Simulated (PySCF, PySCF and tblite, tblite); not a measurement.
# C₆H₈O: a path driven as ring inversion, and NMR exchange

How fast is ring inversion in C₆H₈O (`C1=CCOC=CC1`), and when do the exchanging lines merge?

Programs: PySCF 2.14.0 with density-fitted response routines of our own, and tblite 0.8.0. All values are computed, except where a source is named. Atoms count from 0 throughout.

## Step 1: The starting structure

15 atoms, charge 0, multiplicity 1; geometry from: force field or distance geometry start.

Bonds of the start (Å): C0–C1 1.33, C0–C6 1.51, C0–H7 1.09, C1–C2 1.49, C1–H8 1.10, C2–H10 1.10, C2–H9 1.08, C2–O3 1.44, C4–C5 1.35, C4–H11 1.09, C5–C6 1.50, C5–H12 1.09, C6–H13 1.10, C6–H14 1.10, O3–C4 1.36.

## Step 2: GFN2-xTB relaxation, start minimum

Job settings and geometry (Å):

```
{"job": {"xc": "GFN2-xTB", "basis": "xTB", "kind": "relax"}, "charge": 0, "multiplicity": 1}
C     -0.167200    -1.282800     0.665800
C      1.057900    -0.780700     0.791900
C      1.608800     0.308400    -0.054500
O      0.939800     1.562000     0.161400
C     -0.346900     1.660900    -0.263000
C     -1.263000     0.710100    -0.522000
C     -1.212300    -0.770900    -0.295600
H     -0.466000    -2.112000     1.299800
H      1.742800    -1.219900     1.535700
H      2.652000     0.462400     0.194500
H      1.568200     0.044400    -1.124300
H     -0.587300     2.711600    -0.391000
H     -2.222900     1.060700    -0.890000
H     -1.114900    -1.296900    -1.253300
H     -2.193500    -1.049500     0.122500
```

The run is started by

```sh
$ OMP_NUM_THREADS=1 python ens_run.py task.json out
```

This one command runs the whole study; its stages follow in the order run.

Output:

```text
step      E/eV     max force
  0    -569.60403    1.122
  1    -569.63117    0.931
  2    -569.64281    0.317
  3    -569.64889    0.222
  4    -569.65561    0.131
  5    -569.65728    0.108
  6    -569.65879    0.106
  7    -569.65978    0.120
  8    -569.66049    0.064
  9    -569.66100    0.053
 10    -569.66157    0.071
 11    -569.66228    0.078
 12    -569.66292    0.058
 13    -569.66344    0.061
 14    -569.66394    0.069
 15    -569.66452    0.083
 16    -569.66506    0.070
 17    -569.66547    0.056
 18    -569.66577    0.039
 19    -569.66601    0.046
 20    -569.66623    0.043
 21    -569.66647    0.039
 22    -569.66681    0.045
 23    -569.66731    0.078
 24    -569.66798    0.090
 25    -569.66870    0.082
 26    -569.66948    0.077
 27    -569.67054    0.089
 28    -569.67210    0.138
 29    -569.67411    0.162
 30    -569.67624    0.128
 31    -569.67817    0.103
 32    -569.67968    0.109
 33    -569.68084    0.089
 34    -569.68169    0.080
 35    -569.68201    0.068
 36    -569.68241    0.057
 37    -569.68266    0.038
 38    -569.68289    0.025
 39    -569.68307    0.030
 40    -569.68325    0.034
 41    -569.68338    0.030
 42    -569.68347    0.021
 43    -569.68355    0.026
 44    -569.68362    0.021
 45    -569.68368    0.017
 46    -569.68372    0.017
 47    -569.68377    0.018
 48    -569.68383    0.024
 49    -569.68390    0.021
 50    -569.68395    0.016
 51    -569.68398    0.015
 52    -569.68400    0.010
 53    -569.68401    0.010
 54    -569.68402    0.007
 55    -569.68403    0.008
 56    -569.68404    0.008
 57    -569.68405    0.009
 58    -569.68406    0.010
 59    -569.68408    0.009
 60    -569.68409    0.005
 61    -569.68409    0.005
 62    -569.68409    0.005
 63    -569.68410    0.006
 64    -569.68410    0.006
 65    -569.68411    0.004
 66    -569.68411    0.004
 67    -569.68411    0.002
```

Hardware: 1 thread of Arm Neoverse V2, shared host.

Relaxing gained 0.080 eV and moved the atoms by 0.19 Å on average (rms).

## Step 3: Relaxed scan, ring torsion 2 driven

Job settings and geometry (Å):

```
{"job": {"xc": "GFN2-xTB", "basis": "xTB", "coordinate": [["t", [1, 2, 3, 4], 1.0]], "kind": "drive"}, "charge": 0, "multiplicity": 1}
C     -0.204814    -1.233426     0.721525
C      1.031852    -0.774362     0.832044
C      1.578947     0.245670    -0.123851
O      0.984116     1.527592     0.020083
C     -0.343179     1.642331    -0.232258
C     -1.279249     0.720154    -0.421576
C     -1.145935    -0.781186    -0.356410
H     -0.580449    -1.959131     1.429510
H      1.679242    -1.101660     1.631669
H      2.643176     0.416572     0.050911
H      1.440359    -0.097906    -1.159844
H     -0.602333     2.693529    -0.270337
H     -2.273218     1.082954    -0.635579
H     -0.798275    -1.165300    -1.324932
H     -2.134654    -1.207840    -0.182865
```

Output:

```text
point  coordinate     E/eV
  0    -49.500     -569.66135
  1    -35.600     -569.61128
  2    -21.600     -569.55270
  3     -7.500     -569.50095
  4      6.800     -569.46729
  5     21.200     -569.53569
  6     35.300     -569.55841
  7     49.600     -569.66249
  8     63.200     -569.68299
```

The highest point is number 4, 4.5 kcal/mol above the first.

## Step 4: Nudged elastic band, leg 1

Changed since step 3:

```diff
@@ -1,2 +1,2 @@
-{"job": {"xc": "GFN2-xTB", "basis": "xTB", "coordinate": [["t", [1, 2, 3, 4], 1.0]], "kind": "drive"}, "charge": 0, "multiplicity": 1}
+{"job": {"xc": "GFN2-xTB", "basis": "xTB", "kind": "neb"}, "charge": 0, "multiplicity": 1}
 C     -0.204814    -1.233426     0.721525
```

Output:

```text
image   E - E0 / eV
  0       0.0000
  1       0.1293
  2       0.2067
  3       0.1685
  4       0.0945
  5       0.0437
  6       0.0000
```

Hardware: 1 thread of Arm Neoverse V2, shared host.

The highest point is number 2, 4.8 kcal/mol above the first.

## Step 5: Saddle search, leg 1

Job settings and geometry (Å):

```
{"job": {"xc": "GFN2-xTB", "basis": "xTB", "kind": "saddle"}, "charge": 0, "multiplicity": 1}
C     -0.227408    -1.279926     0.602849
C      1.009892    -0.819921     0.688371
C      1.674063     0.303794    -0.048553
O      0.932949     1.250999    -0.795311
C     -0.350987     1.577060    -0.477493
C     -1.376547     0.764679    -0.266683
C     -1.303959    -0.735165    -0.286206
H     -0.504264    -2.128588     1.213198
H      1.704260    -1.309367     1.360394
H      2.274228     0.864865     0.688076
H      2.378428    -0.131783    -0.772273
H     -0.500584     2.652065    -0.509916
H     -2.343130     1.207812    -0.085381
H     -1.099599    -1.061197    -1.314326
H     -2.267341    -1.155328     0.003255
```

Output:

```text
step      E/eV     max force
  0    -569.47736   0.0346
  1    -569.48342   0.1286
  2    -569.48073   0.0400
  3    -569.48555   0.0488
  4    -569.49069   0.0564
  5    -569.49497   0.0698
  6    -569.49869   0.0511
  7    -569.50238   0.0706
  8    -569.50376   0.0675
  9    -569.50203   0.1528
 10    -569.50336   0.0688
 11    -569.50343   0.0180
 12    -569.50180   0.0216
 13    -569.49996   0.0186
 14    -569.49715   0.0252
 15    -569.49409   0.0313
 16    -569.49077   0.0267
 17    -569.48565   0.0391
 18    -569.48014   0.0485
 19    -569.47438   0.0565
 20    -569.46861   0.0647
 21    -569.46442   0.0579
 22    -569.45600   0.2345
 23    -569.46321   0.0443
 24    -569.46205   0.0877
 25    -569.46306   0.0244
 26    -569.46280   0.0198
 27    -569.46290   0.0498
 28    -569.46281   0.0157
 29    -569.46300   0.0184
 30    -569.46353   0.0216
 31    -569.46445   0.0088
 32    -569.46553   0.0158
 33    -569.46648   0.0167
 34    -569.46734   0.0176
 35    -569.46817   0.0176
 36    -569.46934   0.0171
 37    -569.47056   0.0322
 38    -569.47200   0.0320
 39    -569.47365   0.0343
 40    -569.47555   0.0336
 41    -569.47868   0.0364
 42    -569.48218   0.0656
 43    -569.48629   0.0659
 44    -569.49079   0.0743
 45    -569.49558   0.0649
 46    -569.50239   0.0779
 47    -569.50818   0.1326
 48    -569.51319   0.1666
 49    -569.51634   0.3126
 50    -569.51508   0.1355
 51    -569.51727   0.0327
 52    -569.51946   0.0869
 53    -569.51841   0.0121
 54    -569.51965   0.0270
 55    -569.52052   0.0274
 56    -569.52104   0.0150
 57    -569.52113   0.0128
 58    -569.52114   0.0014
lowest wavenumbers (cm-1): -129.5 83.3 333.6 377.9 380.5 400.7
```

Point group Cs; 1 imaginary mode, 130i cm⁻¹, carried by O3, C2, H10, H9. Steps downhill from it reached both ends.

## Step 6: Shieldings, start: PBE0/pcSseg-1

Job settings and geometry (Å):

```
{"job": {"kind": "nmr", "xc": "PBE0", "basis": "pcSseg-1", "pop": false}, "charge": 0, "multiplicity": 1}
C     -0.204814    -1.233426     0.721525
C      1.031852    -0.774362     0.832044
C      1.578947     0.245670    -0.123851
O      0.984116     1.527592     0.020083
C     -0.343179     1.642331    -0.232258
C     -1.279249     0.720154    -0.421576
C     -1.145935    -0.781186    -0.356410
H     -0.580449    -1.959131     1.429510
H      1.679242    -1.101660     1.631669
H      2.643176     0.416572     0.050911
H      1.440359    -0.097906    -1.159844
H     -0.602333     2.693529    -0.270337
H     -2.273218     1.082954    -0.635579
H     -0.798275    -1.165300    -1.324932
H     -2.134654    -1.207840    -0.182865
```

Output:

```text
coarse grid: 12568 points
cycle   1  E = -308.1052699899  dE =  1.096e+00  |g| = 5.183e-01  |ddm| = 3.529e+00
cycle   2  E = -308.0793625098  dE =  2.591e-02  |g| = 6.612e-01  |ddm| = 9.803e-01
cycle   3  E = -308.1599439743  dE = -8.058e-02  |g| = 1.074e-01  |ddm| = 5.960e-01
cycle   4  E = -308.1617179413  dE = -1.774e-03  |g| = 4.651e-02  |ddm| = 1.095e-01
cycle   5  E = -308.1621979207  dE = -4.800e-04  |g| = 1.410e-02  |ddm| = 5.002e-02
cycle   6  E = -308.1622427910  dE = -4.487e-05  |g| = 5.223e-03  |ddm| = 1.537e-02
cycle   7  E = -308.1622492036  dE = -6.413e-06  |g| = 8.863e-04  |ddm| = 4.821e-03
final grid: 121432 points
cycle   8  E = -308.2167294571  dE = -3.769e-05  |g| = 1.154e-02  |ddm| = 3.303e-02
cycle   9  E = -308.2166937318  dE =  3.573e-05  |g| = 1.803e-02  |ddm| = 2.031e-02
cycle  10  E = -308.2167554910  dE = -6.176e-05  |g| = 2.240e-03  |ddm| = 1.364e-02
cycle  11  E = -308.2167566815  dE = -1.191e-06  |g| = 3.951e-04  |ddm| = 2.342e-03
cycle  12  E = -308.2167567108  dE = -2.923e-08  |g| = 1.933e-04  |ddm| = 4.565e-04
cycle  13  E = -308.2167567200  dE = -9.206e-09  |g| = 4.176e-05  |ddm| = 1.879e-04
cycle  14  E = -308.2167567204  dE = -3.707e-10  |g| = 1.617e-05  |ddm| = 4.639e-05
converged SCF energy = -308.2167567204

GIAO shielding tensors (ppm)
atom      isotropic    diamagn.    paramagn.     s11        s22        s33       span
  0 C       37.549     254.973    -217.424    -78.484     44.225    146.906    225.390
  1 C       52.642     256.668    -204.025    -62.459     67.238    153.148    215.607
  2 C      120.208     245.894    -125.686     89.839    108.328    162.458     72.619
  3 O      218.085     395.470    -177.385    114.297    219.200    320.756    206.459
  4 C       31.581     246.827    -215.246    -67.851     64.922     97.672    165.523
  5 C       84.157     257.471    -173.314     -4.971    103.461    153.980    158.951
  6 C      159.348     246.783     -87.435    144.093    164.722    169.230     25.138
  7 H       24.972      30.885      -5.912     23.134     24.480     27.303      4.169
  8 H       25.502      31.048      -5.546     23.725     25.059     27.722      3.997
  9 H       27.472      28.902      -1.429     23.170     26.568     32.679      9.510
 10 H       26.335      30.334      -3.999     23.772     25.687     29.546      5.775
 11 H       25.492      28.748      -3.255     22.014     26.564     27.899      5.885
 12 H       27.284      30.920      -3.636     24.645     28.061     29.148      4.503
 13 H       27.873      29.500      -1.627     25.035     26.151     32.433      7.398
 14 H       29.520      29.903      -0.382     25.127     28.353     35.081      9.953
```

Wall time 13 s (1 thread of Arm Neoverse V2, shared host); peak memory 0.74 GiB.

This run: HOMO -6.32 eV, LUMO -0.06 eV; dipole 1.29 D.

## Step 7: Shieldings, saddle of leg 1: PBE0/pcSseg-1

Job settings and geometry (Å):

```
{"job": {"kind": "nmr", "xc": "PBE0", "basis": "pcSseg-1", "pop": false}, "charge": 0, "multiplicity": 1}
C     -0.156211    -1.360216     0.422624
C      1.082031    -0.903190     0.501975
C      1.705350     0.414554     0.180371
O      0.994943     1.526946    -0.321243
C     -0.325692     1.583957    -0.586103
C     -1.337316     0.732224    -0.492161
C     -1.403200    -0.687680    -0.033990
H     -0.323218    -2.385913     0.732227
H      1.844672    -1.581253     0.869669
H      2.198463     0.771419     1.098906
H      2.505835     0.223043    -0.552281
H     -0.527151     2.584262    -0.955297
H     -2.298634     1.121143    -0.800229
H     -1.826660    -1.290293    -0.849135
H     -2.133213    -0.749002     0.784669
```

Output:

```text
coarse grid: 12568 points
cycle   1  E = -308.1023783731  dE =  1.124e+00  |g| = 5.213e-01  |ddm| = 3.577e+00
cycle   2  E = -308.0803380143  dE =  2.204e-02  |g| = 6.444e-01  |ddm| = 1.013e+00
cycle   3  E = -308.1587553571  dE = -7.842e-02  |g| = 9.775e-02  |ddm| = 6.006e-01
cycle   4  E = -308.1602177670  dE = -1.462e-03  |g| = 4.266e-02  |ddm| = 9.601e-02
cycle   5  E = -308.1606157195  dE = -3.980e-04  |g| = 1.073e-02  |ddm| = 4.260e-02
cycle   6  E = -308.1606380186  dE = -2.230e-05  |g| = 4.903e-03  |ddm| = 1.244e-02
cycle   7  E = -308.1606438309  dE = -5.812e-06  |g| = 7.923e-04  |ddm| = 4.637e-03
final grid: 121432 points
cycle   8  E = -308.2139838401  dE = -2.640e-05  |g| = 1.070e-02  |ddm| = 2.689e-02
cycle   9  E = -308.2139566726  dE =  2.717e-05  |g| = 1.623e-02  |ddm| = 1.874e-02
cycle  10  E = -308.2140063026  dE = -4.963e-05  |g| = 2.005e-03  |ddm| = 1.240e-02
cycle  11  E = -308.2140072478  dE = -9.452e-07  |g| = 2.551e-04  |ddm| = 2.072e-03
cycle  12  E = -308.2140072580  dE = -1.020e-08  |g| = 1.446e-04  |ddm| = 2.981e-04
cycle  13  E = -308.2140072631  dE = -5.069e-09  |g| = 3.246e-05  |ddm| = 1.418e-04
cycle  14  E = -308.2140072633  dE = -2.165e-10  |g| = 1.470e-05  |ddm| = 3.718e-05
converged SCF energy = -308.2140072633

GIAO shielding tensors (ppm)
atom      isotropic    diamagn.    paramagn.     s11        s22        s33       span
  0 C       53.443     254.557    -201.113    -52.443     61.464    151.309    203.752
  1 C       54.563     259.472    -204.909    -51.285     75.081    139.891    191.176
  2 C      111.746     240.120    -128.374     84.165     95.790    155.283     71.118
  3 O      206.571     395.171    -188.601    138.067    221.426    260.219    122.152
  4 C       36.928     246.502    -209.574    -59.925     71.063     99.646    159.570
  5 C       86.763     258.612    -171.848     -1.236    113.726    147.801    149.037
  6 C      151.005     246.374     -95.369    135.078    152.027    165.909     30.831
  7 H       25.743      30.309      -4.566     22.846     26.169     28.215      5.369
  8 H       26.154      30.538      -4.383     23.706     26.297     28.460      4.754
  9 H       26.564      27.755      -1.191     21.810     26.620     31.263      9.453
 10 H       26.564      27.755      -1.191     21.811     26.619     31.261      9.450
 11 H       25.360      28.687      -3.327     20.999     26.767     28.314      7.315
 12 H       27.337      30.595      -3.257     23.612     28.520     29.881      6.269
 13 H       28.577      28.798      -0.222     23.992     27.396     34.341     10.349
 14 H       28.578      28.800      -0.222     23.991     27.402     34.342     10.351
```

Wall time 17 s (1 thread of Arm Neoverse V2, shared host); peak memory 0.76 GiB.

In short: HOMO -6.30 eV, LUMO 0.64 eV; dipole 1.18 D.

The fields below are evaluated on a grid from the run's orbitals.

Frontier orbitals at PBE0/pcSseg-1, with the share of their density that lies nearest to each atom:

```csv
orbital,energy (eV),lies on
HOMO,-6.30,C5 36 %; O3 24 %; C4 20 %
LUMO,0.64,"C0, C1 about 31 % each; H7, H8 about 7 % each"
```

ELF in a plane through or near 11 of the atoms.

Ten even steps from '0' (0.00) to '9' (1.00):
```
0000000000000000000000000000
0000000000000000000000000000
0000000000000000000000000000
0000000000016774000000000000
0000000000059999200000000000
0000000000049999103885100000
0000000122127765239999800000
0000000466477327539999600000
0000000352939668385762000000
0000000137773123788310000000
0000156664462001654352100000
0001799993277324772563100000
0001799995773287574331000000
0000178621442276685000000000
0000000005999714886100000000
0000000009999800332000000000
0000000004999500000000000000
0000000000121000000000000000
0000000000000000000000000000
0000000000000000000000000000
```
The map spans 10.1 Å across and 10.5 Å up, centred on the molecule. Atoms in the plane (x, y in Å): C0 (0.0, 1.4), C1 (1.2, 0.9), C2 (1.7, -0.5), O3 (0.8, -1.7), C4 (-0.5, -1.6), C5 (-1.4, -0.7), C6 (-1.3, 0.8), H7 (0.0, 2.5), H8 (2.1, 1.5), H11 (-0.8, -2.7), H12 (-2.5, -1.0).

On the surface of density 0.002 e/bohr³ the electrostatic potential runs from -1.16 V near O3 to 0.86 V near H8.

## Step 8: Barriers, rates and exchange

Job settings and geometry (Å):

```
{"job": {"smiles": "C1=CCOC=CC1", "charge": 0, "mult": 1, "motion": "ring", "what": "7-membered ring", "atoms": [0, 1, 2, 3, 4, 5, 6], "ring": [0, 1, 2, 3, 4, 5, 6], "study": "path", "level": {"kind": "nmr", "xc": "PBE0", "basis": "pcSseg-1"}, "fields": [250, 300, 800], "first": 1, "seed": 316, "kind": "path"}, "charge": 0, "multiplicity": 1}
C     -0.204814    -1.233426     0.721525
C      1.031852    -0.774362     0.832044
C      1.578947     0.245670    -0.123851
O      0.984116     1.527592     0.020083
C     -0.343179     1.642331    -0.232258
C     -1.279249     0.720154    -0.421576
C     -1.145935    -0.781186    -0.356410
H     -0.580449    -1.959131     1.429510
H      1.679242    -1.101660     1.631669
H      2.643176     0.416572     0.050911
H      1.440359    -0.097906    -1.159844
H     -0.602333     2.693529    -0.270337
H     -2.273218     1.082954    -0.635579
H     -0.798275    -1.165300    -1.324932
H     -2.134654    -1.207840    -0.182865
```

Output:

```text
stationary points (kcal/mol above the start)
  n  kind          group   xTB      DFT    lowest mode
  0  minimum      C1       0.00     0.00     122.0
  1  saddle       Cs       3.76     2.07    -129.5
  2  minimum      C1       0.00     0.00     122.3

GFN2-xTB energies: T/K, barrier G, reaction G (kcal/mol), k forward, k back (1/s)
 150.00     3.17    -0.00   7.55e+07   7.49e+07
 200.00     3.21    -0.00   1.31e+09    1.3e+09
 250.00     3.26    -0.00   7.32e+09   7.29e+09
 298.15     3.34    -0.00   2.23e+10   2.22e+10
 350.00     3.43    -0.00   5.24e+10   5.23e+10
 400.00     3.54    -0.00   9.68e+10   9.65e+10
 500.00     3.80    -0.00   2.27e+11   2.27e+11

PBE0/pcSseg-1 + D3(BJ) energies: T/K, barrier G, reaction G (kcal/mol), k forward, k back (1/s)
 150.00     1.48    -0.00   2.16e+10   2.14e+10
 200.00     1.52    -0.00   9.12e+10   9.07e+10
 250.00     1.58    -0.00   2.18e+11   2.17e+11
 298.15     1.65    -0.00   3.84e+11   3.82e+11
 350.00     1.75    -0.00   5.92e+11    5.9e+11
 400.00     1.86    -0.00   8.07e+11   8.05e+11
 500.00     2.11    -0.00   1.24e+12   1.24e+12
```

Barriers by level (kcal/mol; entropies in cal/(mol K)). Zero-point and thermal terms come from xTB in every row. ΔG‡ leaves symmetry out; the rate counts one path; effective ΔG‡, where given, is the barrier that would give that rate by Eyring's equation alone:

```csv
level,ΔE‡,with zero-point,ΔH‡,ΔS‡,ΔG‡ (298 K),ΔE of reaction,k at 298 K (1/s),effective ΔG‡
GFN2-xTB,3.76,3.19,2.93,-1.4,3.34,0.00,2.2e+10,3.34
PBE0/pcSseg-1 + D3(BJ),2.07,1.51,1.24,-1.4,1.65,0.00,3.8e+11,1.65
```

Sites that the driver pairs across this motion, and where their lines would merge (no couplings; faster rotations or exchange between molecules can average them sooner):

```csv
nucleus,sites: shielding (ppm),proton frequency (MHz),spread (Hz),coalescence (K),lines at 298 K
1H,H13: 27.87; H14: 29.52,250,412,below 40,1
1H,H13: 27.87; H14: 29.52,300,494,below 40,1
1H,H13: 27.87; H14: 29.52,800,1318,below 40,1
1H,H9: 27.47; H10: 26.34,250,284,below 40,1
1H,H9: 27.47; H10: 26.34,300,341,below 40,1
1H,H9: 27.47; H10: 26.34,800,910,below 40,1
```

## Step 9: Results

| quantity | value |
| --- | --- |
| barrier (PBE0/pcSseg-1 + D3(BJ)) | ΔE‡ 2.1, ΔG‡(298 K) 1.6 kcal/mol |
| barrier (GFN2-xTB) | ΔE‡ 3.8 kcal/mol |
| rate at 298 K | 3.8e+11 s⁻¹ |
| end of the path | the start, renumbered or mirrored |

DFT puts the top 2.1 kcal/mol above the start (xTB: 3.8); the rate from the DFT barrier is 3.8e+11 s⁻¹ at 298 K. An error of 1.4 kcal/mol changes that rate tenfold.
